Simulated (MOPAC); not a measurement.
# SnH2O2 (SMILES [OH][Sn][OH]) at PM3

What is the vertical ionisation energy of SnH2O2 at PM3? 

The calculation is run with MOPAC 23.2.5.

5 further runs of the same task are left out: 5 set aside as unsound or not needed.

### Step 1. The system as given

SnH2O2: 5 atoms, total charge 0, spin state singlet. As SMILES, `[OH][Sn][OH]`. The shape was relaxed beforehand at PM3. This is one conformer, not always the lowest.

Bond lengths: O1–Sn2 1.942 Å, Sn2–O3 1.939 Å, O1–H4 0.933 Å, O3–H5 0.937 Å. Angles: O1–Sn2–O3 90.8°, Sn2–O1–H4 139.7°, Sn2–O3–H5 131.3°.

### Step 2. The harmonic vibrations at PM3

Contents of mol.mop:

```
THERMO(200,600,200) FORCE SINGLET PM3 AUX(PRECISION=6) THREADS=1
H2O2Sn charge 0
[OH][Sn][OH]
O -1.007855 1 0.122891 1 -0.563781 1
Sn -0.156910 1 -0.959467 1 0.805719 1
O 1.500665 1 0.023255 1 0.592288 1
H -1.831493 1 0.208994 1 -0.993342 1
H 1.730170 1 0.734277 1 0.026803 1
```

Command:

```console
mopac mol.mop
```

mol.out:

```text
MOPAC v23.2.5
PM3 CALCULATION RESULTS
[...]
           Empirical Formula: H2 O2 Sn  =     5 atoms
      MOLECULAR POINT GROUP   :   Cs
[...]
 DIPOLE           X         Y         Z       TOTAL
 POINT-CHG.     3.104    -4.293    -0.000     5.297
 HYBRID        -3.314     2.132    -0.000     3.941
 SUM           -0.210    -2.160    -0.000     2.170
          GRADIENT NORM =   0.03232
[...]
          ZERO POINT ENERGY      16.806 KCAL/MOL
[...]
 FREQUENCY           168.72         O 1 -- Sn2         +51.4% (275.1%)      2.1%
[...]
 FREQUENCY           330.29         O 1 -- H 4         +95.4% ( 99.7%)      0.0%
[...]
 FREQUENCY           791.92         O 1 -- Sn2         +58.7% (117.1%)     96.1%
[...]
 FREQUENCY           813.71         Sn2 -- O 3         +50.8% (101.0%)     93.1%
[...]
 FREQUENCY          4012.59         O 3 -- H 5         +99.6% (100.0%)     99.9%
[...]
 FREQUENCY          4050.51         O 1 -- H 4         +99.5% (100.0%)    100.0%
[...]
   TEMP. (K)   PARTITION FUNCTION   H.O.F.    ENTHALPY  HEAT CAPACITY ENTROPY
                                   KCAL/MOL   CAL/MOLE    CAL/K/MOL  CAL/K/MOL
 298.00  VIB.     0.3090D+01                  1122.1897     8.3533     6.0079
         ROT.     0.4993D+05                   888.2803     2.9808    24.4791
         INT.     0.1543D+06                  2010.4700    11.3341    30.4870
         TRA.     0.1824D+28                  1480.4672     4.9680    40.9777
         TOT.                     -101.672    3490.9372    16.3022    71.4647
 200.00  VIB.     0.1719D+01                   432.1437     5.5429     3.2374
         ROT.     0.2745D+05                   596.1613     2.9808    23.2905
[...]
           FORCE CONSTANT IN CARTESIAN COORDINATES (Millidynes/A)
    ATOM   CHEMICAL       X               Y               Z
   NUMBER   SYMBOL  FORCE CONSTANT  FORCE CONSTANT  FORCE CONSTANT
      1       O       10.129770        3.899371        0.131655
      2      Sn        5.551512        5.709859        0.062678
      3       O        5.157094        8.959599        0.230364
      4       H        5.582765        3.721240        0.058420
      5       H        4.848168        4.434669        0.131973
[...]
 * JOB ENDED NORMALLY *
[...]
```

It took 0.1 s on 1 thread of Arm Neoverse N1, shared host.

### Step 3. The doublet cation: a single-point energy at PM3

Contents of h2o2sn.mop:

```
DISP UHF 1SCF CHARGE=1 PM3 AUX(PRECISION=6) T=10M THREADS=1
H2O2Sn

O     -1.007855 1     0.122891 1    -0.563781 1
Sn    -0.156910 1    -0.959467 1     0.805719 1
O      1.500665 1     0.023255 1     0.592288 1
H     -1.831493 1     0.208994 1    -0.993342 1
H      1.730170 1     0.734277 1     0.026803 1
```

Command:

```console
mopac h2o2sn.mop
```

h2o2sn.out:

```text
MOPAC v23.2.5
PM3 CALCULATION RESULTS
[...]
           Empirical Formula: H2 O2 Sn  =     5 atoms
      MOLECULAR POINT GROUP   :   Cs
[...]
     SCF FIELD WAS ACHIEVED
[...]
                              SUM =        107.34215 KCAL/MOL = FINAL HEAT OF FORMATION
          TOTAL ENERGY            =       -691.87908 EV
          ELECTRONIC ENERGY       =      -1421.19597 EV
          CORE-CORE REPULSION     =        729.31688 EV
          COSMO AREA              =        101.00 SQUARE ANGSTROMS
          COSMO VOLUME            =         88.69 CUBIC ANGSTROMS
          IONIZATION POTENTIAL    =         16.643021 EV
          ALPHA SOMO LUMO (EV)    =        -16.643 -6.630
          BETA  SOMO LUMO (EV)    =        -17.157 -8.919
          NO. OF ALPHA ELECTRONS  =          9
          NO. OF BETA  ELECTRONS  =          8
          MOLECULAR WEIGHT        =        152.7046         POINT GROUP:  Cs
[...]
                             CARTESIAN COORDINATES
   1    O       -1.007855000     0.122891000    -0.563781000
   2   Sn       -0.156910000    -0.959467000     0.805719000
   3    O        1.500665000     0.023255000     0.592288000
   4    H       -1.831493000     0.208994000    -0.993342000
   5    H        1.730170000     0.734277000     0.026803000
           Empirical Formula: H2 O2 Sn  =     5 atoms
      MOLECULAR POINT GROUP   :   Cs
[...]
              NET ATOMIC CHARGES AND DIPOLE CONTRIBUTIONS
  ATOM NO.   TYPE          CHARGE      No. of ELECS.   s-Pop       p-Pop
    1          O          -0.585299        6.5853     1.76488     4.82042
    2         Sn           1.627062        2.3729     1.33049     1.04244
    3          O          -0.634804        6.6348     1.76131     4.87349
    4          H           0.291851        0.7081     0.70815
    5          H           0.301190        0.6988     0.69881
 DIPOLE           X         Y         Z       TOTAL
 POINT-CHG.    -2.692    -3.081     1.730     4.442
 HYBRID         0.073     1.038    -0.937     1.400
 SUM           -2.619    -2.043     0.794     3.415
[...]
                    (S**2)  =    0.762953
[...]
 * JOB ENDED NORMALLY *
[...]
```

Run time: 0.04 s. Hardware: 1 thread of Arm Neoverse N1, shared host.

### Step 4. Results

At PM3:

```
                                          quantity            value
                     run 2, PM3: heat of formation  -101.7 kcal/mol
            run 2, PM3: lowest harmonic wavenumber         169 cm⁻¹
           run 2, PM3: highest harmonic wavenumber        4051 cm⁻¹
                     run 2, PM3: zero-point energy      70.3 kJ/mol
                      doublet cation: total energy     -25.42609 Eh
        doublet cation: HOMO energy (over α and β)        -16.64 eV
        doublet cation: LUMO energy (over α and β)         -8.92 eV
                 doublet cation: heat of formation   107.3 kcal/mol
                              doublet cation: ⟨S²⟩            0.763
vertical ionisation energy (to the doublet cation)         9.064 eV
```

Removing an electron at fixed nuclei costs 9.06 eV (209 kcal/mol). All 9 modes (run 2, PM3) are real, so the shape is a minimum at this level.
